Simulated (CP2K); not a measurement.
**InNH2BrF (SMILES [NH2][In]([F])[Br]): PM6**

Aim: the vertical electron affinity of InNH2BrF at PM6, from 2 runs. 

Program for the calculation: CP2K 2026.2.

1 further run of the same task is left out (set aside as unsound or not needed).

### 1 Starting point

The species is InNH2BrF (6 atoms), meant as a singlet with charge 0. As SMILES, `[NH2][In]([F])[Br]`. The shape is that of a PBE0-D4/def2-TZVP optimisation.

Bond lengths: N1–In2 2.000 Å, In2–F3 1.942 Å, In2–Br4 2.437 Å, N1–H5 1.011 Å, N1–H6 1.010 Å. Angles: N1–In2–F3 116.9°, N1–In2–Br4 127.8°, F3–In2–Br4 115.0°, In2–N1–H5 114.6°, In2–N1–H6 115.6°, H5–N1–H6 109.5°.

### 2 Energy and gradient at PM6

molecule.inp reads:

```
&GLOBAL
   PROJECT molecule
   RUN_TYPE ENERGY_FORCE
   PRINT_LEVEL MEDIUM
&END GLOBAL

&FORCE_EVAL
   METHOD QUICKSTEP
   &DFT
      CHARGE 0
      MULTIPLICITY 1
      &QS
         METHOD PM6
         EPS_DEFAULT 1.0E-10
         &SE
            &COULOMB
               CUTOFF [angstrom] 50
               RC_RANGE [angstrom] 0
            &END COULOMB
            &EXCHANGE
               CUTOFF [angstrom] 50
               RC_RANGE [angstrom] 0
            &END EXCHANGE
         &END SE
      &END QS
      &POISSON
         PERIODIC NONE
         POISSON_SOLVER ANALYTIC
      &END POISSON
      &SCF
         SCF_GUESS ATOMIC
         EPS_SCF 1.0E-06
         MAX_SCF 80
         ADDED_MOS 2
         &DIAGONALIZATION
            ALGORITHM STANDARD
         &END DIAGONALIZATION
         &MIXING
            METHOD DIRECT_P_MIXING
            ALPHA 0.4
         &END MIXING
      &END SCF
      &PRINT
         &MOMENTS
            PERIODIC F
            REFERENCE COM
            MAX_MOMENT 1
         &END MOMENTS
         &MO ON
            ENERGIES T
            OCCUPATION_NUMBERS T
            NDIGITS 6
            &EACH
               QS_SCF 0
            &END EACH
            ADD_LAST NUMERIC
         &END MO
         &HIRSHFELD OFF
         &END HIRSHFELD
      &END PRINT
   &END DFT
   &SUBSYS
      &CELL
         ABC [angstrom] 12.4 14.1 12.7
         PERIODIC NONE
      &END CELL
      &COORD
         N      5.929550     8.628000     6.380600
         In     6.086150     6.635200     6.456400
         F      7.406050     5.904600     7.678900
         Br     4.993950     4.996900     5.021100
         H      6.182150     9.103100     7.236700
         H      5.044850     8.983600     6.046100
      &END COORD
   &END SUBSYS
   &PRINT
      &FORCES ON
      &END FORCES
   &END PRINT
&END FORCE_EVAL
```

Launch:

```
$ OMP_NUM_THREADS=1 cp2k.psmp molecule.inp > molecule.out
```

The log of the run:

```text
CP2K| version string:                                       CP2K version 2026.2
[...]
 GLOBAL| Method name                                                        CP2K
[...]
 GLOBAL| Run type                                                   ENERGY_FORCE
[...]
                             - Atoms:                                          6
[...]
                             - Spherical basis functions:                     23
[...]
 Number of electrons:                                                         24
[...]
     1 P_Mix/Diag. 0.40E+00    0.0     0.78515800       -31.7566740229 -3.18E+01
[...]
    19 DIIS/Diag.  0.17E-06    0.0     0.00000031       -35.3458497803 -2.57E-12
  *** SCF run converged in    19 steps ***
  Core-core repulsion energy [eV]:                           1009.85678519289343
  Core Hamiltonian energy [eV]:                             -1583.98655200071516
  Two-electron integral energy [eV]:                         -775.35943859987560
  Electronic energy [eV]:                                   -1971.66627130065308
  Total energy [eV]:                                         -961.80948610775965
  Atomic reference energy [eV]:                               959.08298441724287
  Heat of formation [kcal/mol]:                               -62.87462762946065
[...]
 SE_DIPOLE| Moment [Debye]          2.21311986      -2.28856344      -0.53770840
 SE_DIPOLE| Derivative [a.u.]       0.00000000       0.00000000       0.00000000
 ENERGY| Total FORCE_EVAL ( QS ) energy [hartree]            -35.345849780294344
 FORCES| Atomic forces [hartree/bohr]
 FORCES|   Atom     x               y               z               |f|
 FORCES|      1 -9.24005814E-03  5.71951562E-02 -2.32936689E-05   5.79367337E-02
 FORCES|      2  4.39982452E-03 -3.83071374E-02  2.27791180E-03   3.86262102E-02
 FORCES|      3  1.01608122E-02 -5.57458979E-03  1.04249976E-02   1.55884166E-02
 FORCES|      4 -8.65430965E-03 -1.02507631E-02 -1.01882398E-02   1.68456359E-02
 FORCES|      5 -1.98696239E-04 -1.69162011E-03 -3.11811481E-03   3.55298449E-03
 FORCES|      6  3.53242727E-03 -1.37104586E-03  6.26738860E-04   3.84065239E-03
 FORCES| Sum    -5.82867088E-16 -1.11022302E-16  4.71844785E-16
 FORCES| Total atomic force                                       7.58088053E-16
[...]
```

Run time: 0.28 s. Hardware: 1 thread of Arm Neoverse V1, shared host.

### 3 The doublet anion, same level

calc.inp reads:

```
&GLOBAL
  PROJECT calc
  RUN_TYPE ENERGY_FORCE
  PRINT_LEVEL MEDIUM
&END GLOBAL
&FORCE_EVAL
  METHOD QS
  &DFT
    CHARGE -1
    MULTIPLICITY 2
    UNRESTRICTED_KOHN_SHAM T
    &QS
      METHOD PM6
      EPS_DEFAULT 1.0E-10
      &SE
        &COULOMB
          CUTOFF [angstrom] 50
          RC_RANGE [angstrom] 0
        &END COULOMB
        &EXCHANGE
          CUTOFF [angstrom] 50
          RC_RANGE [angstrom] 0
        &END EXCHANGE
      &END SE
    &END QS
    &POISSON
      PERIODIC NONE
      POISSON_SOLVER ANALYTIC
    &END POISSON
    &SCF
      SCF_GUESS ATOMIC
      EPS_SCF 1.0E-06
      MAX_SCF 80
      ADDED_MOS 4
      &DIAGONALIZATION
        ALGORITHM STANDARD
      &END DIAGONALIZATION
      &MIXING
        METHOD DIRECT_P_MIXING
        ALPHA 0.4
      &END MIXING
    &END SCF
    &PRINT
      &MOMENTS
        PERIODIC F
        REFERENCE COM
        MAX_MOMENT 1
      &END MOMENTS
      &MO ON
        ENERGIES T
        OCCUPATION_NUMBERS T
        NDIGITS 6
        &EACH
          QS_SCF 0
        &END EACH
        ADD_LAST NUMERIC
      &END MO
      &HIRSHFELD OFF
      &END HIRSHFELD
    &END PRINT
  &END DFT
  &SUBSYS
    &CELL
      ABC 12.4 14.1 12.7
      PERIODIC NONE
    &END CELL
    &COORD
      N      5.929550     8.628000     6.380600
      In     6.086150     6.635200     6.456400
      F      7.406050     5.904600     7.678900
      Br     4.993950     4.996900     5.021100
      H      6.182150     9.103100     7.236700
      H      5.044850     8.983600     6.046100
    &END COORD
  &END SUBSYS
  &PRINT
    &FORCES ON
    &END FORCES
  &END PRINT
&END FORCE_EVAL
```

Launch:

```
$ OMP_NUM_THREADS=1 cp2k.psmp -i calc.inp -o calc.out
```

The log of the run:

```text
CP2K| version string:                                       CP2K version 2026.2
[...]
 GLOBAL| Method name                                                        CP2K
[...]
 GLOBAL| Run type                                                   ENERGY_FORCE
[...]
                             - Atoms:                                          6
[...]
                             - Spherical basis functions:                     23
[...]
 Number of electrons:                                                         13
[...]
     1 P_Mix/Diag. 0.40E+00    0.0     0.53984505       -31.0724733521 -3.11E+01
[...]
    26 DIIS/Diag.  0.15E-06    0.0     0.00000040       -35.4263579285 -2.52E-12
  *** SCF run converged in    26 steps ***
  Core-core repulsion energy [eV]:                           1009.85678519289343
  Core Hamiltonian energy [eV]:                             -1633.84550330315665
  Two-electron integral energy [eV]:                         -680.02301224467863
  Electronic energy [eV]:                                   -1973.85700942549602
  Total energy [eV]:                                         -964.00022423260270
  Atomic reference energy [eV]:                               959.08298441724287
  Heat of formation [kcal/mol]:                              -113.39425294722882
[...]
 SE_DIPOLE| Moment [Debye]          0.99390078      -3.28811749      -0.76992579
 SE_DIPOLE| Derivative [a.u.]       0.00000000       0.00000000       0.00000000
 ENERGY| Total FORCE_EVAL ( QS ) energy [hartree]            -35.426357928516396
 FORCES| Atomic forces [hartree/bohr]
 FORCES|   Atom     x               y               z               |f|
 FORCES|      1  5.65496737E-03  8.29622005E-02  9.95857781E-04   8.31606704E-02
 FORCES|      2 -1.24856750E-02 -3.85174321E-02  1.69961192E-02   4.39130132E-02
 FORCES|      3  2.91156531E-02 -2.30699620E-03  2.07415497E-02   3.58225539E-02
 FORCES|      4 -2.28015125E-02 -3.53428311E-02 -3.70226217E-02   5.60330188E-02
 FORCES|      5 -3.51202810E-03 -1.31342465E-03 -5.22243985E-03   6.42909820E-03
 FORCES|      6  4.02859524E-03 -5.48151648E-03  3.51153488E-03   7.65555222E-03
 FORCES| Sum    -4.71844785E-16  1.38777878E-16 -1.66533454E-16
 FORCES| Total atomic force                                       5.19259273E-16
[...]
```

Wall time 0.32 s (1 thread of Arm Neoverse V1, shared host).

### 4 What came out

Level: PM6.

```
                                                   quantity            value
                             singlet InNH2BrF: total energy     -35.34585 Eh
                            singlet InNH2BrF: dipole moment           3.23 D
                              singlet InNH2BrF: HOMO energy        -10.63 eV
                              singlet InNH2BrF: LUMO energy         -1.56 eV
                            singlet InNH2BrF: HOMO–LUMO gap          9.07 eV
singlet InNH2BrF: heat of formation at this unrelaxed shape   -62.9 kcal/mol
                 singlet InNH2BrF: largest force on an atom       2.979 eV/Å
                                doublet anion: total energy     -35.42636 Eh
          doublet anion: HOMO energy (highest over α and β)         -2.69 eV
           doublet anion: LUMO energy (lowest over α and β)          4.92 eV
   doublet anion: heat of formation at this unrelaxed shape  -113.4 kcal/mol
                    doublet anion: largest force on an atom       4.276 eV/Å
          vertical electron affinity (to the doublet anion)         2.191 eV
```

At fixed nuclei the extra electron is bound by 2.19 eV (51 kcal/mol). The largest force (singlet InNH2BrF) is 2.98 eV/Å: the shape isn't a stationary point for this species at this level. A minimal valence basis can't be trusted even for the sign of an electron affinity.
